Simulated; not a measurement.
# AlBr2HS: rigid torsion scan

Aim: a rigid torsion scan, for AlBr2HS, run from a script.

Computed with an electronic-structure code through its Python package. Level of theory: r2SCAN/def2-SVP.

### Step 1. Starting point

Bond lengths: S1–Al2 2.222 Å, Al2–Br3 2.347 Å, Al2–Br4 2.331 Å, S1–H5 1.433 Å. Angles: S1–Al2–Br3 119.3°, S1–Al2–Br4 121.1°, Br3–Al2–Br4 119.6°, Al2–S1–H5 92.7°.

The script holds or builds the structure itself.

### Step 2. The script

torsion_albr2hs.py

```python
"""Energy of AlBr2HS as one group turns about a bond."""

import logging
import sys

import dft as az
from ase import Atoms

logging.basicConfig(stream=sys.stdout, format="%(levelname)s %(message)s")
log = logging.getLogger("run")
log.setLevel(logging.INFO)


def main() -> None:
    atoms = Atoms(["S", "Al", "Br", "Br", "H"], positions=[
        (0.1986, 1.7409, -0.4123),
        (0.2434, -0.4592, -0.1041),
        (1.4189, -1.3382, 1.7274),
        (-0.8037, -1.9074, -1.6005),
        (-1.0073, 1.8903, 0.348),
    ])

    # start the scan from a relaxed geometry
    first = (
        az.Crystal.molecule_from_ase(atoms).calculation()
        .basis(gaussian="def2-SVP")
        .functional("r2scan")
        .relax(force_tolerance=0.02, max_steps=80)
    )
    atoms.positions = first.run().report["positions_ang"]

    start = atoms.get_dihedral(2, 1, 0, 4)
    energies = {}
    for turn in range(0, 360, 30):
        turned = atoms.copy()
        turned.set_dihedral(2, 1, 0, 4, start + turn, indices=[0, 4])
        model = az.Crystal.molecule_from_ase(turned).calculation().basis(gaussian="def2-SVP").functional("r2scan")
        energies[round((start + turn) % 360)] = model.run().report["free_energy_ev"]
    floor = min(energies.values())
    log.info("dihedral Br2-Al1-S0-H4 (deg)   E - E(min) (kcal/mol)")
    for angle, e in sorted(energies.items()):
        log.info(f"{angle:8d} {23.060548 * (e - floor):14.3f}  " + "#" * int(30 * (e - floor) / max(max(energies.values()) - floor, 1e-9)))


if __name__ == "__main__":
    main()
```

### Step 3. The input behind the calls

The package turns the script's settings into the engine's input (first run):

```yaml
crystal:
  periodic: [false, false, false]
  atoms:
    - { symbol: S, position_ang: [0.1986, 1.7409, -0.4123] }
    - { symbol: Al, position_ang: [0.2434, -0.4592, -0.1041] }
    - { symbol: Br, position_ang: [1.4189, -1.3382, 1.7274] }
    - { symbol: Br, position_ang: [-0.8037, -1.9074, -1.6005] }
    - { symbol: H, position_ang: [-1.0073, 1.8903, 0.348] }
basis:
  gaussian:
    orbitals: def2-SVP
hamiltonian:
  xc: r2scan
relax:
  f_tol: 0.02
  max_steps: 80
```

### Step 4. Running it

The run is started by

```bash
> python torsion_albr2hs.py
```

What it wrote:

```text
INFO dihedral Br2-Al1-S0-H4 (deg)   E - E(min) (kcal/mol)
INFO       30          1.454  #######
INFO       60          4.214  ######################
INFO       90          5.664  ##############################
INFO      120          4.211  ######################
INFO      150          1.389  #######
INFO      180          0.000
INFO      210          1.342  #######
INFO      240          4.162  ######################
INFO      270          5.664  #############################
INFO      300          4.262  ######################
INFO      330          1.501  #######
INFO      360          0.139
```

Wall time 4.2 min (1 thread of Arm Neoverse V1, shared host); peak memory 0.24 GiB.

### Step 5. The relaxation of run 0, step by step

Step by step:

```
step  E - E(step 1) (eV)  largest force component (eV/Å)
   1              0.0000                          1.4029
   2             -0.1933                          0.5448
   3             -0.2041                          0.0362
   4             -0.2043                          0.0144
   5             -0.2049                          0.0361
   6             -0.2080                          0.1227
   7             -0.2186                          0.2039
   8             -0.2276                          1.2003
   9             -0.2861                          1.1481
  10             -0.3825                          0.3695
  11             -0.4276                          0.2248
  12             -0.4341                          0.0307
  13             -0.4349                          0.0059
```

Step 1 is the start.

Before: Bond lengths: S1–Al2 2.222 Å, Al2–Br3 2.347 Å, Al2–Br4 2.331 Å, S1–H5 1.433 Å. Angles: S1–Al2–Br3 119.3°, S1–Al2–Br4 121.1°, Br3–Al2–Br4 119.6°, Al2–S1–H5 92.7°.

After: Bond lengths: S1–Al2 2.170 Å, Al2–Br3 2.240 Å, Al2–Br4 2.246 Å, S1–H5 1.354 Å. Angles: S1–Al2–Br3 118.3°, S1–Al2–Br4 121.1°, Br3–Al2–Br4 120.6°, Al2–S1–H5 93.4°.

Run 0 is this relaxation; the runs after it count from 1.

### Step 6. Run by run

One row for each of the 12 runs:

```tsv
run	turn (°)	energy from run 1 (eV)	SCF cycles	CPU time (s)
1	0	0.0000	16	9.5
2	30	0.0582	16	9.4
3	60	0.1805	16	8.3
4	90	0.2456	16	9.6
5	120	0.1848	16	9.5
6	150	0.0651	16	9.5
7	180	0.0060	16	9.2
8	210	0.0631	16	9.4
9	240	0.1827	16	9.3
10	270	0.2456	16	9.3
11	300	0.1826	16	9.4
12	330	0.0603	16	9.5
```

### Step 7. Results

| quantity | value |
| --- | --- |
| runs compared | 12 |
| range of energy | 0.246 eV |
| lowest point, turn (°) | 0 |

The lowest point lies at a turn of 0°, the highest 0.246 eV (23.7 kJ/mol) above it at 270°. The grid can miss the true lowest and highest points, and the rest of the molecule is held rigid. Run 0: The relaxation took 12 moves; the largest shift is 1.011 Å, of atom 5 (H). So large a move can change the bonding: the results belong to the relaxed structure. The scan is rigid and the energies are electronic, in a modest basis. With rigid groups the curve can differ much from the relaxed path, the start wasn't checked as a minimum of this torsion, and equivalent turns needn't return to the same energy.
